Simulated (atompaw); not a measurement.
# A PAW (atompaw) potential for Ga, from input to tests

Do these settings give a usable potential? It is generated, then checked for scattering, ghosts and hardness.

Method: atompaw 4.2.0.5, PBE, scalar-relativistic.

## Step 1: The atom and the settings

Typed settings, in words:

```json
{
  "element": "gallium (Ga, Z = 31)",
  "type": "PAW",
  "frozen core": "[Ar]",
  "valence charge": "13",
  "reference configuration": "3d10 4s1.5 4p1.5",
  "partial waves": "4s (bound): rc 2.00 bohr; 4s channel at 1 Ry: rc 1.60 bohr; 4p (bound): rc 2.00 bohr; 4p channel at 0.4 Ry: rc 2.00 bohr; 3d (bound): rc 0.85 bohr; 3d channel at 1.75 Ry: rc 0.85 bohr",
  "local potential": "vpsmatchnc scheme with l = 3 at 0.5 Ry, radius 1.75 bohr",
  "core correction": "smooth core density matched at 1.35 bohr",
  "augmentation charge": "sinc compensation charge, radius 1.90 bohr; PAW radius 2.00 bohr; waves and projectors: custom rrkj vanderbiltortho"
}
```

An earlier all-electron run gives the scale for the radii.

All-electron outer shells of the reference configuration (PBE, scalar-relativistic, ld1.x):

| shell | level (eV) | outermost node (bohr) | outermost maximum (bohr) |
| --- | --- | --- | --- |
| 3s | -149.12 | 0.27 | 0.56 |
| 3p | -99.85 | 0.24 | 0.56 |
| 3d | -20.12 | – | 0.53 |
| 4s | -9.52 | 0.81 | 1.87 |
| 4p | -2.98 | 0.87 | 2.50 |

## Step 2: The generation run

Contents of Ga.input:

```
Ga 31
GGA-PBE scalarrelativistic loggrid 1500 logderivrange -3 5 201
4 4 3 0 0 0
4 0 1.5
4 1 1.5
0 0 0
c
c
c
v
c
c
v
v
2
2.00 1.90 1.75 1.35
y
1
n
y
0.4
n
y
1.75
n
custom rrkj vanderbiltortho sinc
3 0.5 vpsmatchnc
2.00
1.60
2.00
2.00
0.85
0.85
PWSCFOUT
UPFDX 0.0125d0 UPFXMIN -7.d0 UPFZMESH 31.d0
END
```

Command:

```console
$ atompaw < Ga.input > Ga.log
```

What the program wrote to the file Ga (summary file):

```text
 Completed calculations for Ga (AE)

 Exchange-correlation type: GGA, Perdew-Burke-Ernzerhof

 Radial integration grid is logarithmic 
 r0 =   2.7104631E-04 h =   8.4024356E-03   n =      1500 rmax =   8.0000000E+01

 Scalar relativistic calculation

 AEatom converged in  44 iterations
   nz     =  31.00
   delta  =       1.196389991469E-15

 All Electron Orbital energies:         
  n  l      occupancy      energy
  1  0      2.0000000E+00 -7.5196228E+02
  2  0      2.0000000E+00 -9.2849500E+01
  3  0      2.0000000E+00 -1.0960263E+01
  4  0      1.5000000E+00 -6.9974316E-01
  2  1      6.0000000E+00 -8.0833450E+01
  3  1      6.0000000E+00 -7.3391997E+00
  4  1      1.5000000E+00 -2.1895197E-01
  3  2      1.0000000E+01 -1.4790482E+00

 Total energy
   Total                    :    -3887.63838249176024

 ---
 Completed calculations for Ga (SC)

 Exchange-correlation type: GGA, Perdew-Burke-Ernzerhof

 Radial integration grid is logarithmic 
 r0 =   2.7104631E-04 h =   8.4024356E-03   n =      1500 rmax =   8.0000000E+01

 Scalar relativistic calculation

 SCatom converged in   4 iterations
   nz     =  31.00
   delta  =       3.439312766903E-16

 Valence Electron Orbital energies:         
  n  l      occupancy      energy
   4  0      1.5000000E+00 -6.9974316E-01
   4  1      1.5000000E+00 -2.1895197E-01
   3  2      1.0000000E+01 -1.4790482E+00

 Total energy
   Total                    :    -3887.63838249823175
   Valence                  :     -277.47337627967664

 PAW parameters: 
       lmax =            2
         rc =    2.0001562672745261     
        irc =         1061
   rc_shape =    1.9018054861626086     
    rc_vloc =    1.7632709440535985     
    rc_core =    1.3588643764659030     
   Vloc: VPS match (norm-conservation) with l= 3;e=   5.0000E-01
   Projector type: RRKJ pseudization + Vanderbilt ortho.
   Sinc^2 compensation charge shape zeroed at   1.9018E+00

 Number of basis functions     6
 No.   n  nodes  l      Energy         Cp coeff         Occ
  1    4    3    0   -0.6997432E+00  0.4129496E+02  0.1500000E+01
  2  999    4    0    0.1000000E+01  0.8064573E+01  0.0000000E+00
  3    4    2    1   -0.2189520E+00  0.1600393E+04  0.1500000E+01
  4  999    3    1    0.4000000E+00  0.3017511E+03  0.0000000E+00
  5    3    0    2   -0.1479048E+01  0.1704906E+02  0.1000000E+02
  6  999    1    2    0.1750000E+01  0.5794437E+02  0.0000000E+00

 Eigenvalues of overlap operator (in the basis of projectors):
    1        7.86778573E-02
    2        8.81104436E-01
    3        4.22873352E+00
    4        3.71533295E+02
    5        3.30892186E+03
    6        3.28373405E+04

 Orbital leakage outside PAW augmentation regions
   orb  is_core?  %out_of_sphere
   1 0    T           0.00
   2 0    T           0.00
   3 0    T           0.02
   4 0    F          58.86
   2 1    T           0.00
   3 1    T           0.09
   4 1    F          82.81
   3 2    F           2.27

 Summary of PAW energies
   Total valence energy     :   -277.47530324994750
   Smooth energy            :     61.94143597543608
   One center               :   -339.41673922538359
   Smooth kinetic           :    136.22618928794191
   Vloc energy              :    -57.92018119027260
   Smooth exch-corr         :    -19.33910821218376
   One-center xc            :   -131.53279468464316
```

It took 5.6 s on 1 thread of Intel Xeon 6975P-C, shared host.

All-electron and pseudo partial waves u(r) = r·R(r), from the program's wave files:

```tsv
r (bohr)	4p AE	4p PS
0.077	0.1097	0.0018
0.154	0.1067	0.0071
0.231	0.0045	0.0159
0.308	-0.1050	0.0280
0.385	-0.1800	0.0432
0.462	-0.2125	0.0613
0.538	-0.2090	0.0816
0.615	-0.1795	0.1044
0.692	-0.1332	0.1291
0.769	-0.0773	0.1553
0.846	-0.0171	0.1827
0.923	0.0439	0.2109
1.000	0.1035	0.2396
1.077	0.1602	0.2684
1.154	0.2133	0.2971
1.231	0.2622	0.3253
1.308	0.3069	0.3529
1.385	0.3473	0.3795
1.462	0.3835	0.4050
1.538	0.4154	0.4290
1.615	0.4439	0.4518
1.692	0.4689	0.4729
1.769	0.4906	0.4923
1.846	0.5093	0.5098
1.923	0.5251	0.5252
2.000	0.5383	0.5383
```

## Step 3: Scattering by logarithmic derivatives

Taken from the files of the generation run. The phase is arctan(r·u′/u) with u = r·R, unwrapped, with energies in Ry. A pole is an energy at which the radial function vanishes at the test radius. The pseudo phase is shifted by a multiple of π to meet the all-electron one at the reference energy. Levels narrower than the energy grid can be missing from the poles. The last column is the largest difference on the grid between −1 and +1 Ry.

```tsv
channel	radius (bohr)	reference (Ry)	poles AE	poles PS	window around the reference with phases within 0.05 rad (Ry)	largest difference near zero (rad)
s	2.00	-0.70	2.61	2.61	the whole range	0.000
p	2.00	-0.22	4.11	3.95	the whole range	0.000
d	2.00	-1.48	-1.32	-1.32	the whole range	0.000
```

Phases (rad) along the scan:

```tsv
E (Ry)	p AE	p PS	s AE	s PS
-3.00	1.243	1.242	1.162	1.162
-2.52	1.207	1.206	1.089	1.089
-2.04	1.157	1.157	0.973	0.973
-1.56	1.086	1.086	0.763	0.763
-1.08	0.976	0.976	0.342	0.342
-0.60	0.786	0.786	-0.358	-0.358
-0.12	0.428	0.428	-0.915	-0.915
0.36	-0.184	-0.184	-1.196	-1.196
0.84	-0.768	-0.768	-1.345	-1.345
1.32	-1.098	-1.098	-1.436	-1.436
1.80	-1.274	-1.275	-1.498	-1.498
2.28	-1.380	-1.382	-1.545	-1.545
2.76	-1.451	-1.454	-1.582	-1.582
3.24	-1.503	-1.507	-1.614	-1.614
3.72	-1.543	-1.551	-1.644	-1.644
4.20	-1.577	-1.591	-1.672	-1.673
4.68	-1.606	-1.634	-1.702	-1.702
```

## Step 4: Cutoff and ghost test in a Bessel basis

This step uses the generator's waves and projectors in a separate script. Basis: spherical Bessel functions vanishing at 20 bohr, q² up to the cutoff; potential fixed at the reference.

All-electron valence levels (Ry): 4s -0.6997, 4p -0.2190, 3d -1.4790. The lowest levels of each channel (Ry) by cutoff; the last column sums, over occupied levels, occupation times the distance from the level at 400 Ry. A positive value at high cutoff is not a bound level.

```tsv
cutoff (Ry)	s #1	s #2	p #1	d #1	f #1	Σ f·Δε (mRy)
8	-0.6993	-0.0330	-0.2189	0.0443	0.1021	15235.0
18	-0.6997	-0.2792	-0.2189	0.0430	0.1021	15221.6
35	-8.3287	-0.6998	-0.2190	0.0356	0.1021	15147.4
55	-9.7621	-0.6998	-0.2190	-0.4744	0.1021	10046.7
90	-9.8937	-0.6998	-0.2190	-1.3037	0.1021	1753.7
140	-9.8972	-0.6998	-0.2190	-1.4759	0.1021	31.8
230	-9.8973	-0.6998	-0.2190	-1.4787	0.1021	4.0
400	-9.8973	-0.6998	-0.2190	-1.4791	0.1021	0.0
```

The sum stays within 10 mRy from 230 Ry and within 1 mRy only somewhere over 300 Ry. The sum leaves out empty levels, which can need more. Ghost test: ghost state, bound below the all-electron valence or empty levels of the same l: s at -134.7 eV.

## Step 5: What came out

| quantity | value |
| --- | --- |
| cutoffs for 10 and 1 mRy, occupied levels | 230 Ry and over 300 Ry |
| bound ghosts | s at -134.66 eV |
| largest phase difference near zero energy, channels read | 0.000 rad |
| lowest eigenvalue of the overlap (Bessel basis) | 0.082 (s) |
| share of valence orbitals outside the PAW sphere | 4s 59 %, 4p 83 %, 3d 2 % |
| UPF file | written |

A bound ghost (s) makes it unfit for use: electrons can fall into a state that the atom doesn't have. It counts as very hard, with 230 Ry needed at the looser tolerance. The tighter tolerance needs over 300 Ry, and converged work needs a cutoff nearer that. The slowest occupied level is 3d: taken alone it needs 230 Ry to come within 1 mRy, against 8 Ry for 4s. Near zero energy the phases of the channels with partial waves agree within 0.001 rad. All of this concerns the isolated atom, not yet a solid.
